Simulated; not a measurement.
**CaNbS3: one candidate of a structure search**

The task: take a trial cell of CaNbS3 to zero force and stress.

Computed with an electronic-structure code (DFT PBE, scalar-relativistic, plane waves, PAW, unless a step's input says otherwise).

1 further run of the same task is left out (set aside as unsound or not needed).

### 1 The starting structure

The structure is cubic, space group Pm-3m (No. 221). Conventional cell: a = 4.646 Å, b = 4.646 Å, c = 4.646 Å, α = 90.00°, β = 90.00°, γ = 90.00°. Ca (site symmetry m-3m) is surrounded by 6 S at 2.32 Å. Nb (site symmetry m-3m) is surrounded by 12 S at 3.29 Å. S (site symmetry 4/mmm) is surrounded by 2 Ca at 2.32 Å and 4 Nb at 3.29 Å.

As a file:

```xyz
5
Lattice="4.6464 0.0000 0.0000 0.0000 4.6464 0.0000 0.0000 0.0000 4.6464" Properties=species:S:1:pos:R:3 pbc="T T T"
Ca    0.0000    0.0000    0.0000
Nb    2.3232    2.3232    2.3232
S     2.3232    0.0000    0.0000
S     0.0000    2.3232    0.0000
S     0.0000    0.0000    2.3232
```

Recipe of the guess: species swapped into a database cell of K3IO (Pm-3m, No. 221), with S on the K sites, Nb on the I sites and Ca on the O sites. The dimensions are guesses.

### 2 A first look at the guess

The input, input.yaml:

```yaml
crystal:
  lattice:
    - [4.64643158, 0.0, 0.0]
    - [0.0, 4.64643158, 0.0]
    - [0.0, 0.0, 4.64643158]
  atoms:
    - { symbol: Ca, position: [0.0, 0.0, 0.0] }
    - { symbol: Nb, position: [0.5, 0.5, 0.5] }
    - { symbol: S, position: [0.5, 0.0, 0.0] }
    - { symbol: S, position: [0.0, 0.5, 0.0] }
    - { symbol: S, position: [0.0, 0.0, 0.5] }
basis:
  ecutwfc: 420
kpoints:
  mp_grid: { grid: [4, 4, 4] }
hamiltonian:
  xc: pbe
scf:
  occupations: { method: gaussian, width: 0.1 }
  lower_state_search: "off"
output:
  forces: true
  stress: true
  eigenvalues: true
```

Run with:

```bash
$ dft run input.yaml --threads 1 --pin off --max-ram 2048MiB --backend cpu --events-out ev --progress --plain --runs-dir out
```

Standard output, shortened:

```text
[...]
SCF converged after 6 iterations
Free energy (F): -9071.634856 eV
[...]
E sigma→0 (E₀):  -9071.617629 eV
Entropy (-TS):   -0.034453 eV (-6.891 meV/atom)
Fermi energy:    8.848188 eV
[...]
--- Forces (eV/Å), atoms counted from 1 ---
  atom   1  Ca    -0.00000000     0.00000000    -0.00000000
  atom   2  Nb     0.00000000    -0.00000000     0.00000000
  atom   3  S     -0.00000000    -0.00000000     0.00000000
  atom   4  S     -0.00000000    -0.00000000     0.00000000
  atom   5  S      0.00000000     0.00000000     0.00000000
[...]
--- Stress (GPa, compression-positive) ---
       14.120281       0.000000      -0.000000
        0.000000      14.120281       0.000000
       -0.000000       0.000000      14.120281
  P = ⅓ Tr σ = 14.1203 GPa (141.203 kbar)
--- Band table (eV; the first three rows and the last of 10) ---
  k-point 0: bands = ["-47.6362", "-28.6303", "-23.5869", "-23.5869", "-23.5869", "-10.2153", "-10.2153", "-10.2153", "-4.3723", "-2.8471", "-2.8471", "5.5702", "5.5702", "5.5702", "7.4668", "7.4668", "7.4668", "8.2971", "8.2971", "8.4613", "8.4613", "8.4613", "9.2669", "9.2669", [...]
[...]
```

It took 1.3 s on 1 thread of Arm Neoverse V2, shared host; peak memory 0.33 GiB.

From the probe: pressure 14.1 GPa, largest force 0.00 eV/Å, gap on this mesh none (metal). A cheap, loose relaxation comes first.

### 3 Coarse relaxation

Changes to input.yaml since step 2:

```diff
@@ -24 +24,9 @@
   eigenvalues: true
+  populations: true
+magnetization:
+  spin_polarized: true
+relax:
+  adjacent_minimum: "off"
+  f_tol: 0.04
+  max_steps: 70
+  cell: { stress_tol: 0.4 }
```

Run with:

```bash
$ dft run input.yaml --threads 1 --pin off --max-ram 2048MiB --backend cpu --events-out ev --progress --plain --runs-dir out
```

Standard output:

```text
Warning: RAYON_NUM_THREADS=1 ignored (pool sized by the plan → 1); use --threads N
band count auto-derived: 27 (N_el = 41.0; filled up to band 21; 26 by the electrons, moments and atoms)
Engine: dft, aarch64-unknown-linux-gnu
Pseudopotentials: kind: paw
Pseudopotential: Ca, paw, valence charge 10, recommended cutoff 420 eV (normal), Ca.paw
Pseudopotential: Nb, paw, valence charge 13, recommended cutoff 420 eV (normal), Nb.paw
Pseudopotential: S, paw, valence charge 6, recommended cutoff 420 eV (normal), S.paw
Functional definition: PBE
  parameter kappa = 0.804
  parameter beta = 0.06672455060314922
  exchange = pbe_x(kappa = kappa, mu = beta*pi^2/3)
  correlation = pbe_c(beta = beta)
Crystal: 5 atoms, lattice volume = 100.313 Å³
Basis set: ecut = 420 eV, 1935 PW (Γ), exchange–correlation on 64×64×64 points (8 copies of the dense FFT grid, shifted against one another)
Bands: 27, of which v1, the nominal top of the filled ones, is band 21 counted from 1 (20 counted from 0)
Symmetry: 48 space group operations
Space group: Pm-3m (ITA 221), of the structure as read, at distance tolerance 4.6e-5 Å
k-points: 10 of 64
Non-local potential: Ca, projectors of the file, l = 0: 3, l = 1: 2, l = 2: 2
Non-local potential: Nb, projectors of the file, l = 0: 3, l = 1: 2, l = 2: 2, l = 3: 1
Non-local potential: S, projectors of the file, l = 0: 2, l = 1: 2, l = 2: 2
PAW form: soft (Blöchl's): semilocal exchange-correlation on the pseudo side does not see the compensation charge
PAW one-centre angular grid: Ca, 110 points (default); XC on 64 Gauss nodes
PAW one-centre angular grid: Nb, 590 points (default); XC on 64 Gauss nodes
PAW one-centre angular grid: S, 110 points (default); XC on 64 Gauss nodes
Initial density: superposition of atomic densities (chi_scale 0.1, normalization cell, long waves kept (reshape's long-wave potential 0.00 eV rms))
Initial wavefunctions: pseudopotential atomic-orbital guess
Functional: x = pbe(κ = 0.804, μ = 0.2195149727645171), c = pbe(β = 0.06672455060314922)
SCF iter   1: F=—  HF=-9080.678436 eV  |F-HF|=—  |Δ(HF+E_count)|=         —  Δρ=5.79e-2 (↑5.79e-2 ↓5.79e-2)  dr2=5.03e1  dr2_m=0.00e0  M=0.000 μB ∫|m|=0.000 μB  β_m=0.30  ethr=3.10e-3  ⟨swp⟩=9.6  Hψ=1545  notcnv=0
preconditioner: auto → Kerker (q_TF=auto, 2.350 Å⁻¹)  [metal: Δε(μ)=0.068 eV  Ē_g=7.770 eV  σ=0.100 eV  W_gap=0.37  n_scr=26 (ndim 8)  ℏωp=18.5 eV  f_vac=0.000  D(μ)=3.93/eV (n_scr^D=26)]
spin=Collinear: Kerker preconditioning applied to the charge; magnetization (m = ρ↑ − ρ↓) channel mixes plain (no charge-response kernel on spin).
SCF iter   2: F=—  HF=-9074.575429 eV  |F-HF|=—  |Δ(HF+E_count)|=    6.10e0  Δρ=3.14e-2 (↑3.14e-2 ↓3.14e-2)  dr2=1.53e1  dr2_m=0.00e0  M=0.000 μB ∫|m|=0.000 μB  β_m=0.46  ethr=3.10e-3  ⟨swp⟩=3.2  Hψ=630  notcnv=0  defer=11
preconditioner: auto → Resta (q_TF=auto, 2.350 Å⁻¹)  ε∞=8.3  [insulator: Δε(μ)=0.103 eV  Ē_g=6.869 eV  σ=0.100 eV  W_gap=0.53  n_scr=26 (ndim 8)  ℏωp=18.5 eV  f_vac=0.000  D(μ)=4.58/eV (n_scr^D=32)  ε∞_Penn≈8.3]
spin=Collinear: Resta preconditioning applied to the charge; magnetization (m = ρ↑ − ρ↓) channel mixes plain (no charge-response kernel on spin).
SCF iter   3: F=—  HF=-9072.799149 eV  |F-HF|=—  |Δ(HF+E_count)|=    1.78e0  Δρ=4.08e-2 (↑4.08e-2 ↓4.08e-2)  dr2=1.60e1  dr2_m=0.00e0  M=0.000 μB ∫|m|=0.000 μB  β_m=0.71  ethr=3.10e-3  ⟨swp⟩=3.5  Hψ=623  notcnv=0  defer=8
SCF iter   4: F=—  HF=-9071.852130 eV  |F-HF|=—  |Δ(HF+E_count)|=   9.47e-1  Δρ=1.24e-2 (↑1.24e-2 ↓1.24e-2)  dr2=2.46e0  dr2_m=0.00e0  M=0.000 μB ∫|m|=0.000 μB  β_m=0.67  ethr=3.10e-3  ⟨swp⟩=2.9  Hψ=615  notcnv=0  defer=9
SCF iter   5: F=—  HF=-9066.465854 eV  |F-HF|=—  |Δ(HF+E_count)|=    5.39e0  Δρ=8.46e-2 (↑8.46e-2 ↓5.50e-2)  dr2=8.49e0  dr2_m=4.01e0  M=7.318 μB ∫|m|=7.320 μB  ethr=3.10e-3  ⟨swp⟩=1.5  Hψ=337  notcnv=0  defer=7
Mixer restart at iter 5: flushing history
SCF iter   6: F=—  HF=-9070.981384 eV  |F-HF|=—  |Δ(HF+E_count)|=         —  Δρ=3.01e-2 (↑2.69e-2 ↓3.01e-2)  dr2=1.32e0  dr2_m=6.28e-1  M=3.763 μB ∫|m|=3.774 μB  β_m=0.67  ethr=3.10e-3  ⟨swp⟩=4.3  Hψ=1381  notcnv=0  defer=14
SCF iter   7: F=—  HF=-9072.321070 eV  |F-HF|=—  |Δ(HF+E_count)|=    1.34e0  Δρ=5.04e-2 (↑5.04e-2 ↓3.05e-2)  dr2=8.15e0  dr2_m=1.00e0  M=1.351 μB ∫|m|=1.786 μB  β_m=0.42  ethr=3.10e-3  ⟨swp⟩=3.4  Hψ=1040  notcnv=0  defer=17  recentre
SCF iter   8: F=—  HF=-9071.710398 eV  |F-HF|=—  |Δ(HF+E_count)|=   6.11e-1  Δρ=2.62e-2 (↑2.62e-2 ↓2.03e-2)  dr2=2.70e0  dr2_m=2.78e-1  M=3.247 μB ∫|m|=3.412 μB  β_m=0.24  ethr=3.10e-3  ⟨swp⟩=3.1  Hψ=1090  notcnv=0  defer=18
SCF iter   9: F=—  HF=-9071.900215 eV  |F-HF|=—  |Δ(HF+E_count)|=   1.90e-1  Δρ=1.44e-2 (↑1.44e-2 ↓1.15e-2)  dr2=4.30e-1  dr2_m=1.18e-1  M=2.414 μB ∫|m|=3.007 μB  β_m=0.66  ethr=3.10e-3  ⟨swp⟩=1.5  Hψ=676  notcnv=0  defer=19
SCF iter  10: F=—  HF=-9072.045888 eV  |F-HF|=—  |Δ(HF+E_count)|=   1.46e-1  Δρ=4.42e-3 (↑4.42e-3 ↓2.14e-3)  dr2=6.94e-2  dr2_m=5.33e-3  M=1.849 μB ∫|m|=3.083 μB  β_m=0.70  ethr=1.05e-3  ⟨swp⟩=1.9  Hψ=705  notcnv=0  defer=19
SCF iter  11: F=—  HF=-9072.046294 eV  |F-HF|=—  |Δ(HF+E_count)|=   4.07e-4  Δρ=1.11e-3 (↑1.11e-3 ↓4.10e-4)  dr2=4.14e-3  dr2_m=2.85e-4  M=1.720 μB ∫|m|=3.108 μB  β_m=0.85  ethr=1.69e-4  ⟨swp⟩=1.1  Hψ=559  notcnv=0  defer=19
SCF iter  12: F=—  HF=-9072.046189 eV  |F-HF|=—  |Δ(HF+E_count)|=   1.06e-4  Δρ=1.75e-4 (↑1.75e-4 ↓8.53e-5)  dr2=2.11e-5  dr2_m=9.40e-6  M=1.706 μB ∫|m|=3.100 μB  β_m=0.88  ethr=1.01e-5  ⟨swp⟩=1.7  Hψ=583  notcnv=0  defer=19
SCF iter  13: F=—  HF=-9072.046316 eV  |F-HF|=—  |Δ(HF+E_count)|=   1.28e-4  Δρ=8.36e-5 (↑8.36e-5 ↓5.81e-5)  dr2=2.30e-5  dr2_m=2.32e-6  M=1.705 μB ∫|m|=3.103 μB  β_m=0.94  ethr=5.14e-8  ⟨swp⟩=2.1  Hψ=929  notcnv=0  defer=19
SCF iter  14: F=—  HF=-9072.046318 eV  |F-HF|=—  |Δ(HF+E_count)|=   1.70e-6  Δρ=2.26e-5 (↑2.26e-5 ↓2.15e-5)  dr2=6.85e-7  dr2_m=3.71e-7  M=1.705 μB ∫|m|=3.107 μB  β_m=0.92  ethr=5.14e-8  ⟨swp⟩=2.0  Hψ=708  notcnv=0  defer=19
SCF iter  15: F=—  HF=-9072.046319 eV  |F-HF|=—  |Δ(HF+E_count)|=   5.57e-7  Δρ=1.83e-5 (↑1.83e-5 ↓3.50e-6)  dr2=1.00e-6  dr2_m=8.45e-8  M=1.705 μB ∫|m|=3.108 μB  β_m=0.96  ethr=1.67e-9  ⟨swp⟩=2.0  Hψ=765  notcnv=0  defer=19
SCF iter  16: F=—  HF=-9072.046319 eV  |F-HF|=—  |Δ(HF+E_count)|=   2.36e-8  Δρ=1.04e-5 (↑1.04e-5 ↓2.19e-6)  dr2=3.64e-7  dr2_m=2.38e-8  M=1.705 μB ∫|m|=3.108 μB  β_m=0.98  ethr=1.67e-9  ⟨swp⟩=1.0  Hψ=521  notcnv=0  defer=19
SCF iter  17: F=-9072.046318 eV  HF=-9072.046318 eV  |F-HF|=6.38e-9  |Δ(HF+E_count)|=   2.74e-8  Δρ=1.65e-6 (↑1.65e-6 ↓2.97e-7)  dr2=7.40e-9  dr2_m=6.95e-10  M=1.705 μB ∫|m|=3.108 μB  ethr=2.44e-10  ⟨swp⟩=6.0  Hψ=2116  notcnv=0
SCF 1 converged in 17 iterations: F = -9072.046318 eV  dr2 = 7.40e-9
relax step   1: F+E_penalty+E_count = -9072.04631849 eV  Δ(F+E_penalty+E_count) = +0.000e0 eV  max|allowed force component| = 8.322e-30 eV/Å  Δτ_max = 0.0000 Å  P = +15.839 GPa  Ω = 100.313 Å³  (17 SCF iters, dr2 threshold 1.00e-7 eV, accepted)
[... 19 lines left out ...]
relax step   2: F+E_penalty+E_count = -9072.96826329 eV  Δ(F+E_penalty+E_count) = -9.219e-1 eV  max|allowed force component| = 4.851e-30 eV/Å  Δτ_max = 0.0000 Å  P = +4.536 GPa  Ω = 115.711 Å³  energy of the carried Pulay correction = -8.783e-4 eV  (10 SCF iters, dr2 threshold 5.00e-7 eV, accepted)
[... 19 lines left out ...]
relax step   3: F+E_penalty+E_count = -9073.09976949 eV  Δ(F+E_penalty+E_count) = -1.315e-1 eV  max|allowed force component| = 6.377e-30 eV/Å  Δτ_max = 0.0000 Å  P = +1.255 GPa  Ω = 123.289 Å³  energy of the carried Pulay correction = -1.266e-3 eV  (11 SCF iters, dr2 threshold 5.00e-7 eV, accepted)
[... 15 lines left out ...]
relax step   4: F+E_penalty+E_count = -9073.11370503 eV  Δ(F+E_penalty+E_count) = -1.394e-2 eV  max|allowed force component| = 1.377e-29 eV/Å  Δτ_max = 0.0000 Å  P = +0.189 GPa  Ω = 126.457 Å³  energy of the carried Pulay correction = -1.421e-3 eV  (8 SCF iters, dr2 threshold 5.00e-7 eV, accepted)
[... 13 lines left out ...]
relax step   5: F+E_penalty+E_count = -9073.11730785 eV  Δ(F+E_penalty+E_count) = -3.603e-3 eV  max|allowed force component| = 1.100e-29 eV/Å  Δτ_max = 0.0000 Å  P = +0.237 GPa  Ω = 126.457 Å³  stress off target by 2.37e-1 GPa  SCF on the basis re-selected at this cell (its energy is not comparable with the rows above)  (7 SCF iters)
basis re-selected at this cell: Δ(F+E_penalty+E_count) = -3.603e-3 eV, ΔP = +0.049 GPa vs the last step (what re-selecting the basis moved, of the pressure what is left beyond the Pulay correction that the steps carried, after the strain that the cell walked since its last selection, with what the two solves' SCF thresholds leave and, on support functions, any second-order correction that the steps lacked; it is no measure of the basis error at this ecutwfc). The dense FFT grid was sized anew with the basis: this SCF ran on 36×36×36 points, the steps before it on 32×32×32, so part of this shift can come from that change (see relax.cell in the input reference). This SCF's stress stands 2.37e-1 GPa from its target on what of the cell is left free (relax.cell.stress_tol is 4.00e-1 GPa) and its largest allowed force component is 1.10e-29 eV/Å (relax.f_tol is 4.00e-2 eV/Å): within both
SCF converged after 7 iterations
Magnetization: 1.3674 μB (21.1837 up, 19.8163 down)
Absolute magnetization: 4.2509 μB (∫|ρ↑−ρ↓|, with the PAW one-centre terms)
Spin contamination: 0.9478 ħ² per cell (⟨S²⟩ above its minimum at these occupations)
Per-site moments (μB) at R_I (Å): [(0.00013573366329348705, 1.0352410216318484), (2.4801641031922874, 1.4640518931167386), (-0.35663001069964845, 1.0352410216318484), (-0.3566300106996485, 1.0352410216318484), (-0.3566300106996483, 1.0352410216318484)]
Free energy (F): -9073.117308 eV
Harris-Foulkes:  -9073.117308 eV  (|F-HF|=4.20e-10)
Internal energy: -9073.094143 eV  (E = F + TS)
E sigma→0 (E₀):  -9073.105725 eV
Entropy (-TS):   -0.023165 eV (-4.633 meV/atom)
Fermi energy:    5.612409 eV
--- Per-component energies (eV) ---
  E_band       = -355.369524
  E_kinetic    = 984.822168
  E_local      = -2303.930163  (includes V_loc(G=0)·N_el)
  E_nonlocal   = 275.094523
  E_hartree    = 757.206688
  E_xc         = -597.817266
  E_vxc        = -637.933555  (∫ρ·V_xc dr)
  E_paw        = -5733.981236  (= ΣΔE_a)
  E_vpaw       = -187.835295  (= ΣTr[D̂ρ^β])
  E_aug_tail   = 0.000006  (compensation charges beyond the density's cutoff)
  E_ewald      = -2454.488862
  E_smearing   = -0.023165  (= −TS)
  E_closure    = -0.000000  (closes the sum)
  Σ components = -9073.117308   (vs F -9073.117308, Δ=0.00e0)
--- Forces (eV/Å), atoms counted from 1 ---
  atom   1  Ca     0.00000000     0.00000000    -0.00000000
  atom   2  Nb     0.00000000     0.00000000    -0.00000000
  atom   3  S     -0.00000000     0.00000000    -0.00000000
  atom   4  S     -0.00000000     0.00000000    -0.00000000
  atom   5  S      0.00000000    -0.00000000     0.00000000
  max |Σ_I F_I| component: 1.34e-29 eV/Å
--- Stress (GPa, compression-positive) ---
        0.237432       0.000000      -0.000000
        0.000000       0.237432       0.000000
       -0.000000       0.000000       0.237432
  P = ⅓ Tr σ = 0.2374 GPa (2.374 kbar)
--- Band table (eV; the first three rows and the last of 20) ---
  k-point 0 ↑: bands = ["-50.7943", "-31.9763", "-26.8761", "-26.8761", "-26.8761", "-13.2617", "-13.2617", "-13.2617", "-6.1297", "-5.0631", "-5.0631", "3.4000", "3.4000", "3.4000", "4.9648", "4.9648", "5.1631", "5.1631", "5.1631", "5.2924", "5.2924", "5.2924", "6.0738", "6.0738", "6.0738", "6.1026", "10.2793"]
[... 3 lines left out ...]
--- Relaxed structure (4 steps of the walk, 4 accepted, 1 SCFs on fresh bases) ---
  F+E_penalty+E_count = -9073.11730785 eV   max|allowed force component| = 1.100e-29 eV/Å   (the final SCF, on the basis selected at the relaxed cell)
  cell:  # Å, volume = 126.4569 Å³
    - [5.0193504079119915, 1.1555579666323415e-33, -2.5679065925163143e-34]
    - [1.2839532962581578e-34, 5.0193504079119915, -6.419766481290786e-35]
    - [-7.703719777548942e-34, -6.419766481290786e-35, 5.0193504079119915]
  atoms:
    - { symbol: Ca, position: [-4.144965682192916e-36, -3.626844971940861e-36, 1.381655227406317e-36] }
    - { symbol: Nb, position: [0.5, 0.5, 0.5] }
    - { symbol: S, position: [0.5, -7.836575742933536e-36, -3.454138068510326e-37] }
    - { symbol: S, position: [9.67158659185494e-36, 0.5, -1.2089483239787343e-36] }
    - { symbol: S, position: [-6.908276136880171e-37, -4.382437674433657e-36, 0.5] }
--- Löwdin populations: 5 sites ---
  site symbol       q [e]    m [muB]
     0     Ca      8.4306     0.0066
     1     Nb     12.1612     2.8793
     2      S      6.6615    -0.5192
     3      S      6.6615    -0.5192
     4      S      6.6615    -0.5192
  spilling = 0.010332 (of n_electrons = 41.000000)
```

Run time: 19 s. Hardware: 1 thread of Arm Neoverse V2, shared host; peak memory 0.4 GiB.

The steps of the relaxation:

```csv
step,E - E(step 1) (eV/cell),largest force component (eV/Å),pressure (GPa),volume (Å³)
1,0.0000,0.0000,15.84,100.31
2,-0.9219,0.0000,4.54,115.71
3,-1.0535,0.0000,1.26,123.29
4,-1.0674,0.0000,0.19,126.46
5,-1.0710,0.0000,0.24,126.46
```

Step 1 is the start. Step 5 repeats the geometry before it on a plane-wave basis chosen anew for that cell, so its energy need not be comparable with the rows above.

|  | before | after | change |
| --- | --- | --- | --- |
| a (Å) | 4.646 | 5.019 | +8.0 % |
| b (Å) | 4.646 | 5.019 | +8.0 % |
| c (Å) | 4.646 | 5.019 | +8.0 % |
| volume (Å³/atom) | 20.06 | 25.29 | +26.1 % |
| shortest distance (Å) | 2.323 | 2.510 | +8.0 % |
| space group (0.01 Å) | Pm-3m | Pm-3m | same |

Forces and stress were held to the start's 48 operations: a distortion of lower symmetry was not tested.

By site:

```tsv
atom	moment in the atom's sphere (μB)	Löwdin electrons
Ca1	0.00	8.43
Nb2	2.48	12.16
S3	-0.36	6.66
S4	-0.36	6.66
S5	-0.36	6.66
```

The Löwdin counts miss 0.42 of the 41 electrons, which the atomic orbitals do not span, so they are no charges.

[end of part 1 of 2]
